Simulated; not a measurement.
# Zr3AlN: one candidate of a structure search, part 3 of 3

Aim: relax a trial structure of Zr3AlN and see where it ends.

DFT PBE, scalar-relativistic, plane waves, PAW. Earlier steps stand in the parts before.

### Step 7. Changed: xc rpbe, occupations.width 0.025, ecutwfc left out

input.yaml reads:

```yaml
crystal:
  lattice:
    - [5.4264638603, 0.0, 0.0]
    - [0.0, 5.4264638603, 0.0]
    - [0.0, 0.0, 3.4949504678]
  atoms:
    - { symbol: Zr, position: [0.0, 0.0, 0.5] }
    - { symbol: Zr, position: [0.5, 0.0, 0.0] }
    - { symbol: Zr, position: [0.0, 0.5, 0.0] }
    - { symbol: Al, position: [0.5, 0.5, 0.0] }
    - { symbol: "N", position: [0.5, 0.5, 0.5] }
kpoints:
  mp_grid: { grid: [8, 8, 10] }
hamiltonian:
  xc: rpbe
scf:
  occupations: { method: gaussian, width: 0.025 }
output:
  forces: true
  eigenvalues: true
  stress: true
```

Run with:

```
> dft run input.yaml --threads 1 --pin off --max-ram 2560MiB --backend cpu --events-out ev --progress --plain --runs-dir out
```

Output (excerpt; [...] marks lines left out):

```text
Warning: RAYON_NUM_THREADS=1 ignored (pool sized by the plan → 1); use --threads N
[...]
Pseudopotentials: kind: paw
Pseudopotential: Zr, paw, valence charge 12, recommended cutoff 420 eV (normal), Zr.paw
Pseudopotential: Al, paw, valence charge 3, recommended cutoff 420 eV (normal), Al.paw
Pseudopotential: N, paw, valence charge 5, recommended cutoff 420 eV (normal), N.paw
Functional definition: RPBE
[...]
Crystal: 5 atoms, lattice volume = 102.914 Å³
[...]
  atom   2  Zr    -0.00000000    -0.00000000     0.00000000
  atom   3  Zr     0.00000000     0.00000000     0.00000000
  atom   4  Al     0.00000000    -0.00000000     0.00000000
  atom   5  N      0.00000000     0.00000000     0.00000000
[...]
--- Stress (GPa, compression-positive) ---
        1.949668       0.000000       0.000000
        0.000000       1.949668       0.000000
        0.000000       0.000000       2.451938
  P = ⅓ Tr σ = 2.1171 GPa (21.171 kbar)
--- Band table (eV; the first three rows and the last of 90) ---
[... band rows left out ...]
[...]
```

It took 7.8 s on 1 thread of Intel Xeon Platinum 8488C (Sapphire Rapids), shared host; peak memory 0.55 GiB.

```tsv
run	ending	energy change	pressure (GPa)	gap (eV)	force (eV/Å)	cycles	time
step 6	converged	-	0.0	0.00	0.00	-	38 s
variant	converged	not comparable	2.1	0.00	0.00	6	7.8 s
```

A change of functional puts the total energy on another scale; the pressure goes from 0.0 to 2.1 GPa. The smearing changed too.

### Step 8. Summary of results

The summary covers parts 1 to 3. Changes of volume or cell count from the first structure of part 1.

| quantity | value |
| --- | --- |
| symmetry at the end (tolerance 0.05 Å) | space group P4/mmm (No. 123) |
| conventional cell | a = 5.426 Å, b = 5.426 Å, c = 3.495 Å, α = 90.00°, β = 90.00°, γ = 90.00° |
| volume | 20.58 Å³/atom |
| energy over the elements (uncorrected; H, N, O, F and Cl as molecules) | +0.65 eV/atom |
| gap on the mesh | none (metal) |

What this shows: The space group P4/mmm (No. 123) is kept, and the volume per atom grows by 23.9 % from the first guess. The formation energy is positive, so the separate elements lie lower. No finished test with a distortion of lower symmetry is shown, so the end may be a saddle point. Other magnetic orders were not searched.
